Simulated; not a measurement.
# NiO, 64 atoms: a single-point run on a GPU

Wanted: a converged self-consistent solution for NiO in a cell of 64 atoms; the run's time is noted too.

All numbers below are computed with a development build (DFT, PBE, PAW soft1, scalar-relativistic).

## (1) The system as given

It holds 32 Ni, 32 O; a = 8.340 Å, b = 8.340 Å, c = 8.340 Å, α = 90.00°, β = 90.00°, γ = 90.00°; 9.06 Å³ an atom; space group P1.

Cell or atoms stand a little off a more symmetric structure (Fm-3m at a tolerance of 0.3 Å), so results at this geometry aren't those of that ideal crystal.

## (2) The calculation

input.yaml reads:

```yaml
crystal:
  lattice:
    - [8.34, 0, 0]
    - [0, 8.34, 0]
    - [0, 0, 8.34]
  atoms:
    - { symbol: Ni, position: [0.99831, 0.996651, 0.001448], spin: 2.0 }
    - { symbol: O, position: [0.995899, 0.000344, 0.248712], spin: 0.0 }
    - { symbol: Ni, position: [0.99576, 7.1e-05, 0.495564], spin: -2.0 }
    - { symbol: O, position: [0.999364, 0.995874, 0.746074], spin: 0.0 }
    - { symbol: O, position: [0.999276, 0.253135, 0.996391], spin: 0.0 }
    - { symbol: Ni, position: [0.997345, 0.251222, 0.254295], spin: -2.0 }
    - { symbol: O, position: [0.00074, 0.249009, 0.504568], spin: 0.0 }
    - { symbol: Ni, position: [0.995651, 0.253439, 0.747982], spin: 2.0 }
    - { symbol: Ni, position: [0.996588, 0.496334, 0.998163], spin: -2.0 }
    - { symbol: O, position: [0.003032, 0.496937, 0.250783], spin: 0.0 }
    - { symbol: Ni, position: [0.001333, 0.498776, 0.500458], spin: 2.0 }
    - { symbol: O, position: [0.995806, 0.495776, 0.747179], spin: 0.0 }
    - { symbol: O, position: [0.00173, 0.749305, 0.998217], spin: 0.0 }
    - { symbol: Ni, position: [0.000821, 0.749551, 0.248079], spin: 2.0 }
    - { symbol: O, position: [0.002824, 0.751909, 0.497545], spin: 0.0 }
    - { symbol: Ni, position: [0.000714, 0.750242, 0.753598], spin: -2.0 }
    - { symbol: O, position: [0.252201, 0.997966, 0.004606], spin: 0.0 }
    - { symbol: Ni, position: [0.246336, 0.999215, 0.252467], spin: -2.0 }
    - { symbol: O, position: [0.246662, 0.999894, 0.49558], spin: 0.0 }
    - { symbol: Ni, position: [0.251614, 0.002538, 0.7507], spin: 2.0 }
    - { symbol: Ni, position: [0.253602, 0.248213, 0.001873], spin: -2.0 }
    - { symbol: O, position: [0.250905, 0.250766, 0.24958], spin: 0.0 }
    - { symbol: Ni, position: [0.253261, 0.254266, 0.499752], spin: 2.0 }
    - { symbol: O, position: [0.251575, 0.245786, 0.751933], spin: 0.0 }
    - { symbol: O, position: [0.251411, 0.50473, 0.003088], spin: 0.0 }
    - { symbol: Ni, position: [0.247934, 0.498904, 0.251618], spin: 2.0 }
    - { symbol: O, position: [0.24542, 0.499633, 0.496816], spin: 0.0 }
    - { symbol: Ni, position: [0.246327, 0.495769, 0.752573], spin: -2.0 }
    - { symbol: Ni, position: [0.246445, 0.747579, 0.998954], spin: 2.0 }
    - { symbol: O, position: [0.253563, 0.745977, 0.249513], spin: 0.0 }
    - { symbol: Ni, position: [0.250474, 0.753678, 0.503063], spin: -2.0 }
    - { symbol: O, position: [0.253491, 0.747875, 0.749187], spin: 0.0 }
    - { symbol: Ni, position: [0.498645, 0.003685, 0.004391], spin: -2.0 }
    - { symbol: O, position: [0.496652, 0.996894, 0.247429], spin: 0.0 }
    - { symbol: Ni, position: [0.497442, 0.999856, 0.500855], spin: 2.0 }
    - { symbol: O, position: [0.497724, 0.995243, 0.749223], spin: 0.0 }
    - { symbol: O, position: [0.498746, 0.250636, 0.004346], spin: 0.0 }
    - { symbol: Ni, position: [0.501827, 0.250149, 0.251128], spin: 2.0 }
    - { symbol: O, position: [0.50169, 0.245722, 0.503832], spin: 0.0 }
    - { symbol: Ni, position: [0.502686, 0.253592, 0.752857], spin: -2.0 }
    - { symbol: Ni, position: [0.498968, 0.499031, 0.996197], spin: 2.0 }
    - { symbol: O, position: [0.501288, 0.495801, 0.24585], spin: 0.0 }
    - { symbol: Ni, position: [0.497206, 0.496761, 0.498466], spin: -2.0 }
    - { symbol: O, position: [0.495708, 0.495206, 0.746655], spin: 0.0 }
    - { symbol: O, position: [0.496177, 0.748692, 0.995448], spin: 0.0 }
    - { symbol: Ni, position: [0.503591, 0.751094, 0.246629], spin: -2.0 }
    - { symbol: O, position: [0.497624, 0.748536, 0.498697], spin: 0.0 }
    - { symbol: Ni, position: [0.496382, 0.753347, 0.75473], spin: 2.0 }
    - { symbol: O, position: [0.749674, 0.999845, 0.996028], spin: 0.0 }
    - { symbol: Ni, position: [0.746184, 0.998491, 0.247743], spin: 2.0 }
    - { symbol: O, position: [0.753154, 0.996752, 0.495425], spin: 0.0 }
    - { symbol: Ni, position: [0.754326, 0.000271, 0.74661], spin: -2.0 }
    - { symbol: Ni, position: [0.750414, 0.245463, 0.00027], spin: 2.0 }
    - { symbol: O, position: [0.75459, 0.253485, 0.251882], spin: 0.0 }
    - { symbol: Ni, position: [0.747709, 0.248721, 0.496806], spin: -2.0 }
    - { symbol: O, position: [0.752609, 0.250313, 0.752677], spin: 0.0 }
    - { symbol: O, position: [0.748366, 0.497343, 0.002988], spin: 0.0 }
    - { symbol: Ni, position: [0.754652, 0.503383, 0.252936], spin: -2.0 }
    - { symbol: O, position: [0.753054, 0.502301, 0.497379], spin: 0.0 }
    - { symbol: Ni, position: [0.750169, 0.498615, 0.745482], spin: 2.0 }
    - { symbol: Ni, position: [0.745472, 0.747884, 0.99769], spin: -2.0 }
    - { symbol: O, position: [0.751847, 0.754379, 0.249494], spin: 0.0 }
    - { symbol: Ni, position: [0.754192, 0.754681, 0.504365], spin: 2.0 }
    - { symbol: O, position: [0.748702, 0.747319, 0.74738], spin: 0.0 }
kpoints:
  mp_grid: { grid: [2, 2, 2], shift: [0, 0, 0] }
hamiltonian:
  xc: pbe
  pseudopotentials: { kind: paw }
magnetization:
  spin_polarized: true
scf:
  occupations: { method: fermi_dirac }
output:
  forces: true
```

Started as:

```console
dft run input.yaml --threads 11 --devices 0, --events-out ev
```

The run wrote its events to ev, one JSON record a line, each with the seconds since the start. Shown abridged and rounded, without the events on hardware, phases and memory, routine notices, empty fields, tables of k points and occupations, and bookkeeping fields. The stream was stored slimmed: long arrays are kept only as their count, sum of squares and largest size, and of events that repeat many times not all were kept.

ev:

```text
{"event":"step_started","wall_s":0.004,"data":{"kind":"scf"}}
{"event":"scf_started","wall_s":0.270,"data":{"index":0,"role":"production"}}
{"event":"scf_iter","wall_s":12.627,"data":{"iter":1,"output_side_evaluated":false,"harris_foulkes_ev":-204899.603844,"e_count_term_ev":0.0,"delta":0.07444,"dr2_ev":47.459966,"dr2_mag_ev":7.336515,"dr2_mag_gated":true,"dr2_onsite_ev":2.319431,"dr2_onsite_gated":true,"dr2_pauli_tau_gated":false,"ethr_ev":0.006371,"mixer_reset":true,"mag_mub":0.07606,"minority_exchange_residual_ev":0.0,"beta_mag":0.3,"m_abs_mub":53.674804,"dr2_mag_threshold_ev":7.001e-07,"dr2_mag_threshold_reading_ev":7.336515}}
{"event":"scf_iter","wall_s":16.861,"data":{"iter":2,"output_side_evaluated":false,"harris_foulkes_ev":-204932.673031,"e_count_term_ev":0.0,"abs_delta_harris_foulkes_plus_count_term_ev":33.069187,"delta":0.05023,"dr2_ev":19.119326,"dr2_mag_ev":4.609364,"dr2_mag_gated":true,"dr2_onsite_ev":1.2133,"dr2_onsite_gated":true,"dr2_pauli_tau_gated":false,"band_drift_ev":1.405325,"ethr_ev":0.00618,"mixer_reset":false,"mag_mub":0.05676,"minority_exchange_residual_ev":0.0,"beta_mag":0.551421,"m_abs_mub":53.113474,"dr2_mag_threshold_ev":6.745e-07,"dr2_mag_threshold_reading_ev":4.609364}}
{"event":"scf_iter","wall_s":20.081,"data":{"iter":3,"output_side_evaluated":false,"harris_foulkes_ev":-204980.452888,"e_count_term_ev":0.0,"abs_delta_harris_foulkes_plus_count_term_ev":47.779857,"delta":0.02106,"dr2_ev":5.816433,"dr2_mag_ev":0.940699,"dr2_mag_gated":true,"dr2_onsite_ev":0.04305,"dr2_onsite_gated":true,"dr2_pauli_tau_gated":false,"band_drift_ev":1.529243,"ethr_ev":0.002489,"mixer_reset":false,"mag_mub":0.00755,"minority_exchange_residual_ev":0.0,"beta_mag":0.607553,"m_abs_mub":50.870766,"period2_ratio":1.747106,"dr2_mag_threshold_ev":6.036e-07,"dr2_mag_threshold_reading_ev":0.940699}}
{"event":"scf_iter","wall_s":23.333,"data":{"iter":4,"output_side_evaluated":false,"harris_foulkes_ev":-204988.859755,"e_count_term_ev":0.0,"abs_delta_harris_foulkes_plus_count_term_ev":8.406867,"delta":0.01098,"dr2_ev":0.768314,"dr2_mag_ev":0.3915,"dr2_mag_gated":true,"dr2_onsite_ev":0.02722,"dr2_onsite_gated":true,"dr2_pauli_tau_gated":false,"band_drift_ev":1.079776,"ethr_ev":0.0007573,"mixer_reset":false,"mag_mub":0.001539,"minority_exchange_residual_ev":0.0,"beta_mag":0.803777,"m_abs_mub":49.565048,"period2_ratio":1.702514,"dr2_mag_threshold_ev":5.428e-07,"dr2_mag_threshold_reading_ev":0.3915}}
{"event":"scf_iter","wall_s":28.091,"data":{"iter":5,"output_side_evaluated":false,"harris_foulkes_ev":-204989.517779,"e_count_term_ev":0.0,"abs_delta_harris_foulkes_plus_count_term_ev":0.658024,"delta":0.002793,"dr2_ev":0.06136,"dr2_mag_ev":0.01628,"dr2_mag_gated":true,"dr2_onsite_ev":0.00217,"dr2_onsite_gated":true,"dr2_pauli_tau_gated":false,"band_drift_ev":0.405632,"ethr_ev":7.705e-06,"mixer_reset":false,"mag_mub":0.0007514,"minority_exchange_residual_ev":0.0,"beta_mag":0.866298,"m_abs_mub":48.525813,"period2_ratio":0.84225,"dr2_mag_threshold_ev":4.801e-07,"dr2_mag_threshold_reading_ev":0.01628}}
{"event":"scf_iter","wall_s":31.726,"data":{"iter":6,"output_side_evaluated":false,"harris_foulkes_ev":-204989.533393,"e_count_term_ev":0.0,"abs_delta_harris_foulkes_plus_count_term_ev":0.01561,"delta":0.001488,"dr2_ev":0.02629,"dr2_mag_ev":0.0003323,"dr2_mag_gated":true,"dr2_onsite_ev":0.0002748,"dr2_onsite_gated":true,"dr2_pauli_tau_gated":false,"band_drift_ev":0.192221,"ethr_ev":7.705e-06,"mixer_reset":false,"mag_mub":-0.0001089,"minority_exchange_residual_ev":0.0,"beta_mag":0.735149,"m_abs_mub":48.375959,"period2_ratio":0.979333,"dr2_mag_threshold_ev":4.681e-07,"dr2_mag_threshold_reading_ev":0.0003323}}
{"event":"scf_iter","wall_s":33.882,"data":{"iter":7,"output_side_evaluated":false,"harris_foulkes_ev":-204989.52602,"e_count_term_ev":0.0,"abs_delta_harris_foulkes_plus_count_term_ev":0.007373,"delta":0.000653,"dr2_ev":0.00426,"dr2_mag_ev":0.0003662,"dr2_mag_gated":true,"dr2_onsite_ev":3.155e-05,"dr2_onsite_gated":true,"dr2_pauli_tau_gated":false,"band_drift_ev":0.04894,"ethr_ev":3.423e-06,"mixer_reset":false,"mag_mub":0.000176,"minority_exchange_residual_ev":0.0,"beta_mag":0.658038,"m_abs_mub":48.392502,"period2_ratio":0.601396,"dr2_mag_threshold_ev":4.683e-07,"dr2_mag_threshold_reading_ev":0.0003662}}
{"event":"scf_iter","wall_s":36.192,"data":{"iter":8,"output_side_evaluated":false,"harris_foulkes_ev":-204989.52721,"e_count_term_ev":0.0,"abs_delta_harris_foulkes_plus_count_term_ev":0.001191,"delta":0.0001909,"dr2_ev":0.0002632,"dr2_mag_ev":8.555e-05,"dr2_mag_gated":true,"dr2_onsite_ev":4.192e-06,"dr2_onsite_gated":true,"dr2_pauli_tau_gated":false,"band_drift_ev":0.03538,"ethr_ev":5.547e-07,"mixer_reset":false,"mag_mub":0.0001933,"minority_exchange_residual_ev":0.0,"beta_mag":0.733212,"m_abs_mub":48.418706,"period2_ratio":0.898004,"dr2_mag_threshold_ev":4.696e-07,"dr2_mag_threshold_reading_ev":8.555e-05}}
[... left out: 2 scf_iter ...]
{"event":"scf_iter","wall_s":42.440,"data":{"iter":11,"output_side_evaluated":false,"harris_foulkes_ev":-204989.527978,"e_count_term_ev":0.0,"abs_delta_harris_foulkes_plus_count_term_ev":3.155e-06,"delta":1.692e-05,"dr2_ev":4.357e-06,"dr2_mag_ev":2.676e-07,"dr2_mag_gated":true,"dr2_onsite_ev":3.844e-08,"dr2_onsite_gated":true,"dr2_pauli_tau_gated":false,"band_drift_ev":0.002289,"ethr_ev":6.134e-09,"mixer_reset":false,"mag_mub":0.0003474,"minority_exchange_residual_ev":0.0,"beta_mag":0.892001,"m_abs_mub":48.448123,"period2_ratio":0.492566,"dr2_mag_threshold_ev":4.71e-07,"dr2_mag_threshold_reading_ev":2.676e-07}}
{"event":"scf_iter","wall_s":45.604,"data":{"iter":12,"output_side_evaluated":false,"harris_foulkes_ev":-204989.527981,"e_count_term_ev":0.0,"abs_delta_harris_foulkes_plus_count_term_ev":2.419e-06,"delta":1.255e-05,"dr2_ev":2.09e-06,"dr2_mag_ev":3.439e-08,"dr2_mag_gated":true,"dr2_onsite_ev":2.56e-08,"dr2_onsite_gated":true,"dr2_pauli_tau_gated":false,"band_drift_ev":0.001987,"ethr_ev":5.673e-10,"mixer_reset":false,"mag_mub":0.0003493,"minority_exchange_residual_ev":0.0,"beta_mag":0.756685,"m_abs_mub":48.447181,"period2_ratio":0.802619,"dr2_mag_threshold_ev":4.709e-07,"dr2_mag_threshold_reading_ev":3.439e-08}}
{"event":"scf_iter","wall_s":47.692,"data":{"iter":13,"output_side_evaluated":false,"harris_foulkes_ev":-204989.52798,"e_count_term_ev":0.0,"abs_delta_harris_foulkes_plus_count_term_ev":6.601e-07,"delta":4.847e-06,"dr2_ev":3.559e-07,"dr2_mag_ev":1.427e-08,"dr2_mag_gated":true,"dr2_onsite_ev":3.094e-09,"dr2_onsite_gated":true,"dr2_pauli_tau_gated":false,"band_drift_ev":0.001088,"ethr_ev":2.721e-10,"mixer_reset":false,"mag_mub":0.0003494,"minority_exchange_residual_ev":0.0,"beta_mag":0.755603,"m_abs_mub":48.44683,"period2_ratio":0.34285,"dr2_mag_threshold_ev":4.709e-07,"dr2_mag_threshold_reading_ev":1.427e-08}}
{"event":"scf_iter","wall_s":49.576,"data":{"iter":14,"output_side_evaluated":false,"harris_foulkes_ev":-204989.52798,"e_count_term_ev":0.0,"abs_delta_harris_foulkes_plus_count_term_ev":6.403e-10,"delta":2.561e-06,"dr2_ev":9.761e-08,"dr2_mag_ev":4.208e-09,"dr2_mag_gated":true,"dr2_onsite_ev":6.015e-10,"dr2_onsite_gated":true,"dr2_pauli_tau_gated":false,"band_drift_ev":0.0005012,"ethr_ev":4.634e-11,"mixer_reset":false,"mag_mub":0.0003478,"minority_exchange_residual_ev":0.0,"beta_mag":0.877802,"m_abs_mub":48.446701,"period2_ratio":0.680385,"dr2_mag_threshold_ev":4.709e-07,"dr2_mag_threshold_reading_ev":4.208e-09}}
{"event":"scf_iter","wall_s":51.599,"data":{"iter":15,"output_side_evaluated":false,"harris_foulkes_ev":-204989.52798,"e_count_term_ev":0.0,"abs_delta_harris_foulkes_plus_count_term_ev":2.224e-08,"delta":2.216e-06,"dr2_ev":7.021e-08,"dr2_mag_ev":2.582e-09,"dr2_mag_gated":true,"dr2_onsite_ev":4.489e-10,"dr2_onsite_gated":true,"dr2_pauli_tau_gated":false,"band_drift_ev":0.0001885,"ethr_ev":1.271e-11,"mixer_reset":false,"mag_mub":0.0003451,"minority_exchange_residual_ev":0.0,"beta_mag":0.740879,"m_abs_mub":48.446671,"period2_ratio":0.703443,"dr2_mag_threshold_ev":4.709e-07,"dr2_mag_threshold_reading_ev":2.582e-09}}
{"event":"scf_iter","wall_s":56.901,"data":{"iter":16,"free_energy_ev":-204989.52798,"output_side_evaluated":true,"harris_foulkes_ev":-204989.52798,"e_count_term_ev":0.0,"abs_delta_harris_foulkes_plus_count_term_ev":2.881e-09,"delta":1.541e-06,"dr2_ev":3.041e-08,"dr2_mag_ev":3.202e-09,"dr2_mag_gated":true,"dr2_onsite_ev":2.004e-10,"dr2_onsite_gated":true,"dr2_pauli_tau_gated":false,"band_drift_ev":0.0001627,"ethr_ev":9.142e-12,"mixer_reset":false,"mag_mub":0.0003434,"minority_exchange_residual_ev":0.0,"m_abs_mub":48.446784,"dr2_mag_threshold_ev":4.709e-07,"dr2_mag_threshold_reading_ev":3.202e-09}}
{"event":"scf_done","wall_s":56.901,"data":{"n_iterations":16,"n_hpsi":362170,"n_hpsi_bands":0,"free_energy_ev":-204989.52798,"lagrangian_ev":-204989.52798,"components":{"e_band":-10503.714792,"e_kinetic":16055.150336,"e_local":-105193.53185,"e_nonlocal":-1911.75536,"e_hartree":54328.869214,"e_xc":-5828.929096,"e_vxc":-7486.205739,"e_exx":0.0,"e_hubbard":0.0,"e_vhub":0.0,"e_paw":-58283.796247,"e_vpaw":-20625.19929,"e_augmentation_tail":0.05666,"e_vtau":0.0,"e_constraint_dc":0.0,"e_ewald":-104155.531633,"e_disp":0.0,"e_smearing":-0.06001,"e_veff_alias":-8.731e-11,"e_penalty":0.0},"n_electrons":768.0,"spin_occupation_sums":[384.000172,383.999828],"spin_contamination":24.471376,"fermi_energy_ev":14.437828,"magnetization_mub":0.0003434,"absolute_magnetization_mub":48.446784,"site_moments_mub":[1.367103,0.007642,-1.349076,-0.02415,-0.003251,-1.35631,0.0 [...]
{"event":"nscf","wall_s":58.005,"data":{"n_k":8,"n_bands":500,"n_guard_bands":0,"n_alloc":8,"k_batch":1,"real_solve":{"used":true}}}
{"event":"finished","wall_s":66.514,"data":{"n_iterations":16,"converged":true,"free_energy_ev":-204989.52798,"memory":{"peak_rss_gib":3.39917},"forces_ev_ang":[[0.17095,0.336432,-0.240102],[0.07141,0.04144,-0.07494],[0.480654,-0.008088,0.286701],[0.147297,0.200676,0.198721],[0.137802,-0.355738,0.197403],[0.384768,-0.159589,-0.360004],[-0.0632,0.02121,-0.253918],[0.505682,-0.587706,0.218444],[0.168506,0.228278,0.161073],[-0.170368,0.206756,-0.08003],[-0.123419,0.219383,-0.09273],[0.199981,0.410883,0.159231],[-0.3065,-0.123529,0.162648],[0.05841,-0.05587,0.105026],[-0.06828,-0.147263,0.116543],[0.04204,-0.117135,-0.416989],[-0.243868,0.04588,-0.17163],[0.137627,-0.04672,-0.21403],[0.064,0.189384,0.278572],[-0.251113,-0.233537,-0.02066],[-0.472205,0.127198,-0.01458],[-0.09647,-0.09543,0.07887],[-0.257413,-0.409974,0.123067],[-0.07339,0.249493,-0.0394 [...]
{"event":"device_alloc_peak","wall_s":66.534,"data":{"alloc_peak_gib":[15.662463]}}
{"event":"step_finished","wall_s":66.534,"data":{"kind":"scf"}}
```

Wall time 68 s (1 × NVIDIA GB300 with 11 threads of Arm Neoverse V2 (Grace), host not shared); peak host memory 3.4 GiB. GPU memory at its peak: 16 GiB.

## (3) Derived from the events

Residual in the first SCF:

pass, log10 dr2 and a bar:
```
        1        1.7 ##############################
        2        1.3 #############################
        3        0.8 ###########################
        4       -0.1 ########################
        6       -1.6 ###################
        7       -2.4 #################
        8       -3.6 #############
        9       -4.1 ###########
       10       -4.3 ##########
       11       -5.4 #######
       13       -6.4 ###
       14       -7.0 ##
       15       -7.2 #
       16       -7.5
```

Time by stage:

| stage | seconds | share (%) |
| --- | --- | --- |
| start-up | 0.27 | 0 |
| first SCF | 57 | 85 |
| all after it | 9.6 | 14 |

## (4) Outcome

```
                        quantity                                                                                value
  time per pass of the first SCF                                                                                3.5 s
                     free energy                                                 -204989.5280 eV (-3202.9614 eV/atom)
            electrons solved for                                                                                  768
               SCF passes in all                                                                                   16
total and absolute magnetisation                                                                       0.00, 48.45 μB
                    site moments                                               Ni -1.37 to +1.37, O -0.02 to +0.03 μB
                   largest force                                                                           0.815 eV/Å
                       wall time  68 s (1 × NVIDIA GB300 with 11 threads of Arm Neoverse V2 (Grace), host not shared)
```

What this shows: Of the time up to the last event, 85 % went to the first SCF. The state found has moments that cancel. Another start could end lower. The geometry is not relaxed: force components reach 0.59 eV/Å.
